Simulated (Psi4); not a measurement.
# B3LYP/def2-SVP (core potential) run of HfHCl3O (SMILES Cl[Hf](Cl)(Cl)O)

What is the vertical ionisation energy of HfHCl3O at B3LYP/def2-SVP (core potential)? 

The calculation is run with Psi4 1.11.

19 further runs of the same task are left out: 19 that didn't finish. Runs told in other sessions of the task aren't counted.

## 1. The system as given

HfHCl3O has 6 atoms, charge 0, and is taken as a singlet. SMILES: `Cl[Hf](Cl)(Cl)O`. The coordinates come from a PBE0-D4/def2-TZVP relaxation.

Bond lengths: Cl1–Hf2 2.337 Å, Hf2–Cl3 2.337 Å, Hf2–Cl4 2.337 Å, Hf2–O5 1.881 Å, O5–H6 0.953 Å. Angles: Cl1–Hf2–Cl3 109.7°, Cl1–Hf2–Cl4 109.7°, Cl1–Hf2–O5 109.2°, Cl3–Hf2–Cl4 109.7°, Cl3–Hf2–O5 109.2°, Cl4–Hf2–O5 109.2°, Hf2–O5–H6 179.9°.

## 2. A single-point energy at B3LYP/def2-SVP (core potential)

input.json

```json
{
  "schema_name": "qcschema_input",
  "schema_version": 1,
  "molecule": {
    "schema_name": "qcschema_molecule",
    "schema_version": 2,
    "symbols": ["Cl", "Hf", "Cl", "Cl", "O", "H"],
    "geometry": [1.65683628, -0.19095682, -4.41545847, -0.04318024, -0.6623679, -0.36719268, -4.27527859, -1.8884978, -0.66089392, 2.24119629, -3.71348191, 1.86277863, 0.15885038, 2.44150726, 1.3551415, 0.26157589, 4.01381608, 2.22560605],
    "molecular_charge": 0,
    "molecular_multiplicity": 1,
    "fix_symmetry": "c1"
  },
  "driver": "energy",
  "model": {
    "method": "b3lyp",
    "basis": "def2-SVP"
  },
  "keywords": {
    "puream": true,
    "e_convergence": 1e-09,
    "d_convergence": 1e-08,
    "scf_type": "pk",
    "dft_radial_points": 99,
    "dft_spherical_points": 590,
    "scf_properties": ["MAYER_INDICES", "WIBERG_LOWDIN_INDICES", "LOWDIN_CHARGES"]
  }
}
```

Run with:

```console
$ psi4 --qcschema input.json -n 1 --memory 2200MB
```

stdout:

```text
[...]
    !!!  WARNING: ECP capability is in beta. Please check occupations closely.  !!!
[...]
  Running in c1 symmetry.
[...]
  Nuclear repulsion =  361.304237010780241
[...]
  Multiplicity = 1
[...]
  Nalpha       = 36
  Nbeta        = 36
[...]
    Number of basis functions: 105
[...]
   @RKS iter   1: -1504.06510018635822   -3.57584e-01   7.65379e-03 DIIS/ADIIS
[...]
   @RKS iter  12: -1504.32764048552622    0.00000e+00   5.56686e-09 DIIS
[...]
    Orbital Energies [Eh]
    ---------------------
    Doubly Occupied:
       1A   -101.503291     2A   -101.503261     3A   -101.503261
       4A    -19.173888     5A     -9.458665     6A     -9.458647
       7A     -9.458647     8A     -7.222496     9A     -7.222481
      10A     -7.222480    11A     -7.220255    12A     -7.220254
      13A     -7.220230    14A     -7.220002    15A     -7.219998
      16A     -7.219997    17A     -2.534129    18A     -1.387544
      19A     -1.377262    20A     -1.377262    21A     -0.989324
      22A     -0.815340    23A     -0.805903    24A     -0.805902
      25A     -0.549679    26A     -0.396347    27A     -0.394557
      28A     -0.394556    29A     -0.374559    30A     -0.374556
      31A     -0.351723    32A     -0.351723    33A     -0.348051
      34A     -0.332191    35A     -0.332190    36A     -0.327039
[...]
  @RKS Final Energy: -1504.32764048552622
   => Energetics <=
    Nuclear Repulsion Energy =            361.3042370107802412
    One-Electron Energy =               -2810.7003754946713343
    Two-Electron Energy =                1025.5554485128939177
    DFT Exchange-Correlation Energy =     -80.4869505145288002
    Empirical Dispersion Energy =           0.0000000000000000
    VV10 Nonlocal Energy =                  0.0000000000000000
    Total Energy =                      -1504.3276404855262172
[...]
 Multipole Moments:
 ------------------------------------------------------------------------------------
     Multipole            Electronic (a.u.)      Nuclear  (a.u.)        Total (a.u.)
 ------------------------------------------------------------------------------------
 L = 1.  Multiply by 2.5417464519 to convert [e a0] to [Debye]
 Dipole X            :          1.1342944           -1.0679408            0.0663536
 Dipole Y            :         17.4310955          -16.4137510            1.0173445
 Dipole Z            :          9.6746029           -9.1107516            0.5638512
 Magnitude           :                                                    1.1650412
[...]
```

The result, in JSON:

```text
{
 "driver": "energy",
 "model": {
  "method": "b3lyp",
  "basis": "def2-SVP"
 },
 "success": true,
 "return_result": -1504.3276404855262,
 "properties": {
  "calcinfo_nbasis": 105,
  "calcinfo_nmo": 105,
  "calcinfo_nalpha": 36,
  "calcinfo_nbeta": 36,
  "calcinfo_natom": 6,
  "nuclear_repulsion_energy": 361.30423701078024,
  "return_energy": -1504.3276404855262,
  "scf_one_electron_energy": -2810.7003754946713,
  "scf_two_electron_energy": 1025.555448512894,
  "scf_xc_energy": -80.4869505145288,
  "scf_dipole_moment": [0.06635355963311018, 1.0173445473912572, 0.5638512255150303],
  "scf_total_energy": -1504.3276404855262,
  "scf_iterations": 12
 }
}
```

Wall time 11 s (1 thread of Intel Xeon 6975P-C (Granite Rapids), shared host); peak memory 0.79 GiB.

## 3. The doublet cation: energy and gradient at UB3LYP/def2-SVP (core potential)

run_ase.py

```python
import numpy as np
from ase.calculators.psi4 import Psi4
from ase import Atoms

a = Atoms(['Cl', 'Hf', 'Cl', 'Cl', 'O', 'H'], positions=[
    [0.876760, -0.101050, -2.336560],
    [-0.022850, -0.350510, -0.194310],
    [-2.262380, -0.999350, -0.349730],
    [1.185990, -1.965090, 0.985740],
    [0.084060, 1.291990, 0.717110],
    [0.138420, 2.124020, 1.177740],
])
calc = Psi4(atoms=a, method='b3lyp', basis='def2-SVP', memory='2200MB', num_threads=1, charge=1, multiplicity=2, label='psi4-calc', reference='uks')
calc.psi4.set_options({'puream': True, 'e_convergence': 1e-09, 'd_convergence': 1e-08, 'scf_type': 'pk', 'dft_radial_points': 99, 'dft_spherical_points': 590, 'maxiter': 100})
a.calc = calc

forces = a.get_forces()
print(f'energy: {a.get_potential_energy():.6f} eV')
print('forces / eV A^-1')
print(np.round(forces, 5))
```

Run with:

```console
$ python run_ase.py
```

psi4-calc.dat:

```text
[...]
    !!!  WARNING: ECP capability is in beta. Please check occupations closely.  !!!
[...]
  Running in c1 symmetry.
[...]
  Nuclear repulsion =  361.304236897644159
[...]
  Multiplicity = 2
[...]
  Nalpha       = 36
  Nbeta        = 35
[...]
    Number of basis functions: 105
[...]
   @UKS iter   1: -1503.67589542581095    3.52099e-02   7.26814e-03 ADIIS/DIIS
[...]
   @UKS iter  27: -1503.92050349440524   -3.27418e-11   5.74554e-09 DIIS
[...]
   @S^2 Observed:                7.587707197E-01
[...]
  @UKS Final Energy: -1503.92050349440524
   => Energetics <=
    Nuclear Repulsion Energy =            361.3042368976441594
    One-Electron Energy =               -2795.1317982740974912
    Two-Electron Energy =                1010.0979170408522805
    DFT Exchange-Correlation Energy =     -80.1908591588039172
    Empirical Dispersion Energy =           0.0000000000000000
    VV10 Nonlocal Energy =                  0.0000000000000000
    Total Energy =                      -1503.9205034944052386
  UHF NO Occupations:
  HONO-2 :   34  A 1.9980280
  HONO-1 :   35  A 1.9980276
[...]
 Multipole Moments:
 ------------------------------------------------------------------------------------
     Multipole            Electronic (a.u.)      Nuclear  (a.u.)        Total (a.u.)
 ------------------------------------------------------------------------------------
 L = 1.  Multiply by 2.5417464519 to convert [e a0] to [Debye]
 Dipole X            :          1.0986412           -1.0679408            0.0307004
 Dipole Y            :         16.8825436          -16.4137509            0.4687927
 Dipole Z            :          9.3702448           -9.1107516            0.2594933
 Magnitude           :                                                    0.5366990
[...]
  -Total Gradient:
     Atom            X                  Y                   Z
    ------   -----------------  -----------------  -----------------
       1       -0.006600943727     0.000059387158     0.017153423172
       2       -0.001921198895    -0.029492050985    -0.016353232800
       3        0.016944958967     0.006813170808     0.002236221535
       4       -0.008955660494     0.014074586299    -0.007761916030
       5        0.001420699399     0.021847939357     0.012121413994
       6       -0.000869478416    -0.013347779332    -0.007403015198
[...]
```

The script printed:

```text
energy: -40923.761371 eV
forces / eV A^-1
[[ 0.33943 -0.00305 -0.88206]
 [ 0.09879  1.51654  0.84092]
 [-0.87134 -0.35035 -0.11499]
 [ 0.46052 -0.72374  0.39913]
 [-0.07306 -1.12347 -0.62331]
 [ 0.04471  0.68637  0.38068]]
```

Run time: 35 s. Hardware: 1 thread of Intel Xeon 6975P-C (Granite Rapids), shared host; peak memory 0.81 GiB.

## 4. What came out

At B3LYP/def2-SVP (core potential):

```
                                          quantity           value
                     singlet HfHCl3O: total energy  -1504.32764 Eh
                    singlet HfHCl3O: dipole moment          2.96 D
                      singlet HfHCl3O: HOMO energy        -8.90 eV
                      singlet HfHCl3O: LUMO energy        -1.47 eV
                    singlet HfHCl3O: HOMO–LUMO gap         7.43 eV
                      doublet cation: total energy  -1503.92050 Eh
doublet cation: HOMO energy (highest over α and β)       -14.47 eV
 doublet cation: LUMO energy (lowest over α and β)       -13.26 eV
                              doublet cation: ⟨S²⟩           0.759
          doublet cation: largest force on an atom      1.737 eV/Å
vertical ionisation energy (to the doublet cation)       11.079 eV
```

The vertical ionisation energy comes to 11.08 eV (1069 kJ/mol). −ε(HOMO) before ionisation, 8.90 eV, is 2.18 eV below this ionisation energy.
